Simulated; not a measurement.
**Two structures of LiGa3: comparison of enthalpies under pressure from a Python script**

At what pressure does LiGa3 change structure? A script is to give a comparison of enthalpies under pressure; the system is two structures of LiGa3.

All numbers are computed with an electronic-structure code, driven from Python. Level of theory: DFT LDA, plane waves, PAW.

### 1 The system

LiGa3 Pm-3m: The structure is cubic, space group Pm-3m (No. 221). Conventional cell: a = 4.070 Å, b = 4.070 Å, c = 4.070 Å, α = 90.00°, β = 90.00°, γ = 90.00°. Li (site symmetry m-3m) has 12 Ga at 2.88 Å as nearest neighbours. Ga (site symmetry 4/mmm) is surrounded by 4 Li at 2.88 Å and 8 Ga at 2.88 Å.

No structure file is read: the coordinates are typed or built in the script.

### 2 The code

liga3.py reads:

```python
import warnings

import dft as az
import numpy as np

XC = 'lda'
TOLERANCE = 1e-07
CUTOFF = 500
KSPACING = 0.27
OCCUPATIONS = 'gaussian'
WIDTH_EV = 0.1


def cu3au(first, second, a):
    return (
        az.Lattice.cubic(a)
        .space_group(221)
        .atom(first, (0, 0, 0))
        .atom(second, (0, 0.5, 0.5))
    )


def reo3(first, second, a):
    return (
        az.Lattice.cubic(a)
        .space_group(221)
        .atom(first, (0, 0, 0))
        .atom(second, (0.5, 0, 0))
    )


def run_phase(name, crystal, pressure=0.0):
    calc = (
        crystal.calculation()
        .functional(XC)
        .scf(tolerance=TOLERANCE)
        .basis(CUTOFF)
        .kpoints(spacing=KSPACING)
        .occupations(OCCUPATIONS, width=WIDTH_EV)
    )
    calc = calc.relax(force_tolerance=0.01, max_steps=40, cell=True, pressure=pressure)
    return calc.run(threads=1, backend='cpu')


def volume_per_atom(outcome):
    return abs(np.linalg.det(outcome.lattice.cell_ang)) / len(outcome.lattice.sites)

warnings.simplefilter('ignore', az.DeckWarning)

phases = {}
phases['Cu3Au'] = cu3au('Li', 'Ga', 4.07)
phases['ReO3'] = reo3('Li', 'Ga', 4.44)

pressures = [0, 15, 30, 45]
enthalpy, volume = {name: [] for name in phases}, {name: [] for name in phases}
for p in pressures:
    for name, crystal in phases.items():
        o = run_phase(name, crystal, pressure=p)
        volume[name].append(volume_per_atom(o))
        enthalpy[name].append(o.report['energy_sigma0_ev'] / len(o.lattice.sites) + p * volume[name][-1] / 160.21766)
gap = np.array(enthalpy['ReO3']) - np.array(enthalpy['Cu3Au'])
rows = [(p, va, vb, 1000 * d) for p, va, vb, d in zip(pressures, volume['Cu3Au'], volume['ReO3'], gap)]
print('   P (GPa)  V Cu3Au (A^3/atom)  V ReO3 (A^3/atom)  H(ReO3) - H(Cu3Au) (meV/atom)')
for row in rows:
    print(f'{row[0]:10d}  {row[1]:18.3f}  {row[2]:17.3f}  {row[3]:+29.1f}')
crossings = [p0 - g0 * (p1 - p0) / (g1 - g0) for p0, p1, g0, g1 in zip(pressures, pressures[1:], gap, gap[1:]) if g0 * g1 < 0]
print('crossing near', [round(float(p), 1) for p in crossings], 'GPa') if crossings else print('no crossing in this range')
```

### 3 The calls as engine input

The package turns the script's settings into the engine's input (first run):

```yaml
crystal:
  lattice:
    bravais: cubic
    a: 4.07
  space_group: 221
  atoms:
    - { symbol: Li, position: [0.0, 0.0, 0.0] }
    - { symbol: Ga, position: [0.0, 0.5, 0.5] }
basis:
  ecutwfc: 500.0
kpoints:
  mp_grid:
    kspacing: 0.27
hamiltonian:
  xc: lda
scf:
  convergence:
    dr2_threshold: 1.0e-07
  occupations:
    method: gaussian
    width: 0.1
relax:
  f_tol: 0.01
  max_steps: 40
  cell:
    p_target: 0.0
```

### 4 Running it

The run is started by

```
$ python liga3.py
```

Standard output:

```text
   P (GPa)  V Cu3Au (A^3/atom)  V ReO3 (A^3/atom)  H(ReO3) - H(Cu3Au) (meV/atom)
         0              15.425             22.142                         +682.5
        15              12.934             16.375                        +1116.4
        30              11.712             14.418                        +1399.1
        45              10.921             13.139                        +1629.3
no crossing in this range
```

Wall time 2.1 min (1 thread of Arm Neoverse V2, shared host); peak memory 0.43 GiB.

Lines on the test bed's own set-up are left out of the output.

### 5 What each run gave

From the records of these 8 runs:

| run | pressure asked (GPa) | energy from run 1 (meV/atom) | final volume (Å³/atom) | pressure (GPa) | SCF cycles in all | CPU time (s) |
| --- | --- | --- | --- | --- | --- | --- |
| 1 | 0 | 0.00 | 15.42 | -0.01 | 25 | 9.6 |
| 2 | 0 | 682.49 | 22.14 | 0.00 | 16 | 9.8 |
| 3 | 15 | 98.25 | 12.93 | 15.01 | 38 | 14 |
| 4 | 15 | 892.49 | 16.38 | 15.01 | 36 | 17 |
| 5 | 30 | 266.64 | 11.71 | 30.01 | 41 | 15 |
| 6 | 30 | 1159.04 | 14.42 | 30.02 | 43 | 21 |
| 7 | 45 | 449.02 | 10.92 | 44.99 | 38 | 14 |
| 8 | 45 | 1455.29 | 13.14 | 45.03 | 43 | 21 |

Energies are extrapolated to zero smearing width, as in the script. 

Enthalpy H = E + pV of the second structure less the first:

| pressure (GPa) | ΔH (meV/atom) |
| --- | --- |
| 0 | 682.5 |
| 15 | 1116.4 |
| 30 | 1399.1 |
| 45 | 1629.3 |

### 6 Path of the relaxation of run 5

The steps of the relaxation:

```csv
step,E - E(step 1) (eV/cell),largest force component (eV/Å),pressure (GPa),volume (Å³)
1,0.0000,0.0000,-4.15,67.42
2,-0.0376,0.0000,4.22,58.03
3,0.5534,0.0000,21.05,49.56
4,1.1506,0.0000,33.51,46.00
5,0.9780,0.0000,29.91,46.87
6,0.9821,0.0000,30.00,46.85
7,0.9833,0.0000,30.01,46.85
```

Step 1 is the start. Step 7 repeats the geometry before it on a plane-wave basis chosen anew for that cell, so its energy need not be comparable with the rows above.

«Before» is this run's own start.

|  | before | after | change |
| --- | --- | --- | --- |
| a (Å) | 4.070 | 3.605 | -11.4 % |
| b (Å) | 4.070 | 3.605 | -11.4 % |
| c (Å) | 4.070 | 3.605 | -11.4 % |
| volume (Å³/atom) | 16.85 | 11.71 | -30.5 % |
| shortest distance (Å) | 2.878 | 2.549 | -11.4 % |
| space group (0.01 Å) | Pm-3m | Pm-3m | same |

The run keeps the 48 symmetry operations of the start, so it could not have lowered the symmetry.

Under a set pressure the enthalpy E + pV is minimised, so E itself may rise.

### 7 The relaxation of run 6, step by step

Step by step:

| step | energy from step 1 (eV/cell) | largest force component (eV/Å) | pressure (GPa) | volume (Å³) |
| --- | --- | --- | --- | --- |
| 1 | 0.0000 | 0.0000 | 0.35 | 87.53 |
| 2 | 0.2326 | 0.0000 | 6.31 | 75.34 |
| 3 | 0.9546 | 0.0000 | 16.70 | 64.34 |
| 4 | 2.6372 | 0.0000 | 39.35 | 54.27 |
| 5 | 1.8407 | 0.0000 | 29.16 | 58.02 |
| 6 | 1.9046 | 0.0000 | 30.01 | 57.67 |
| 7 | 1.9061 | 0.0000 | 30.02 | 57.67 |

Step 1 is the start. Step 7 repeats the geometry before it on a plane-wave basis chosen anew for that cell, so its energy need not be comparable with the rows above.

«Before» is this run's own start.

|  | before | after | change |
| --- | --- | --- | --- |
| a (Å) | 4.440 | 3.864 | -13.0 % |
| b (Å) | 4.440 | 3.864 | -13.0 % |
| c (Å) | 4.440 | 3.864 | -13.0 % |
| volume (Å³/atom) | 21.88 | 14.42 | -34.1 % |
| shortest distance (Å) | 2.220 | 1.932 | -13.0 % |
| space group (0.01 Å) | Pm-3m | Pm-3m | same |

The run keeps the 48 symmetry operations of the start, so it could not have lowered the symmetry.

Under a set pressure the enthalpy E + pV is minimised, so E itself may rise.

### 8 What came out

| quantity | value |
| --- | --- |
| runs compared | 8 |
| crossing of the enthalpies | none in the range |

In words: The first structure (Pm-3m) stays lower over the whole range, and pressure widens its lead. In run 5, the volume shrank by 30.5 % over 5 moves under the 30 GPa asked, and the space group stayed Pm-3m. In run 6, the volume shrank by 34.1 % over 5 moves under the 30 GPa asked, and the space group stayed Pm-3m. Reading the output:
- At a fixed pressure a relaxation lowers the enthalpy F + PV, while F alone can rise.
- The program warned that this SCF threshold is loose for forces or stresses.
- Only these two structures are compared, at zero temperature and with their symmetry kept; either may be hypothetical, and another phase may be lower than both. Differences under about 40 meV an atom lie within the error of mesh and functional.
- The cells are prototypes set up for this calculation and needn't exist.
